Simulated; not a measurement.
# Al2W: the cost of one run

Method: DFT PBE, scalar-relativistic, plane waves, PAW.

### Step 1. The structure to begin with

The structure is orthorhombic, space group Pmmn (No. 59). Conventional cell: a = 3.761 Å, b = 5.528 Å, c = 5.638 Å, α = 90.00°, β = 90.00°, γ = 90.00°. Around Al (site symmetry m) lie 1 Al at 2.14 Å and 2 W at 2.16 Å. W (site symmetry mm2) is surrounded by 4 Al at 2.16 Å.

Coordinates:

```
CELL_PARAMETERS angstrom
3.76052 0.00000 0.00000
0.00000 5.52802 0.00000
0.00000 0.00000 5.63834
ATOMIC_POSITIONS crystal
Al 0.00000 0.30647 0.18903
Al 0.00000 0.69353 0.18903
Al 0.50000 0.19353 0.81097
Al 0.50000 0.80647 0.81097
W 0.00000 0.00000 0.81116
W 0.50000 0.50000 0.18884
```

A structure generator made this guess: random cell by space group and Wyckoff sites (Pmmn, No. 59). Lengths come from tabulated atomic sizes and are only a guess.

### Step 2. A first look at the guess

File input.yaml:

```yaml
crystal:
  lattice:
    - [3.76052082, 0.0, 0.0]
    - [0.0, 5.52801895, 0.0]
    - [0.0, 0.0, 5.63834114]
  atoms:
    - { symbol: Al, position: [0.0, 0.30647006, 0.18902655] }
    - { symbol: Al, position: [0.0, 0.69352994, 0.18902655] }
    - { symbol: Al, position: [0.5, 0.19352994, 0.81097345] }
    - { symbol: Al, position: [0.5, 0.80647006, 0.81097345] }
    - { symbol: W, position: [0.0, 0.0, 0.81115836] }
    - { symbol: W, position: [0.5, 0.5, 0.18884164] }
basis:
  ecutwfc: 420
kpoints:
  mp_grid: { grid: [4, 4, 4] }
hamiltonian:
  xc: pbe
scf:
  occupations: { method: gaussian, width: 0.1 }
  lower_state_search: "off"
output:
  forces: true
  stress: true
  eigenvalues: true
```

Command:

```sh
$ dft run input.yaml --threads 1 --pin off --max-ram 2560MiB --backend cpu --events-out ev --progress --plain --runs-dir out
```

**Question.** How long does this run take on 1 thread of AMD EPYC 9R45 (Zen 5), shared host, and how much memory does it need?

About 1.4 s, with a peak of 0.43 GiB.
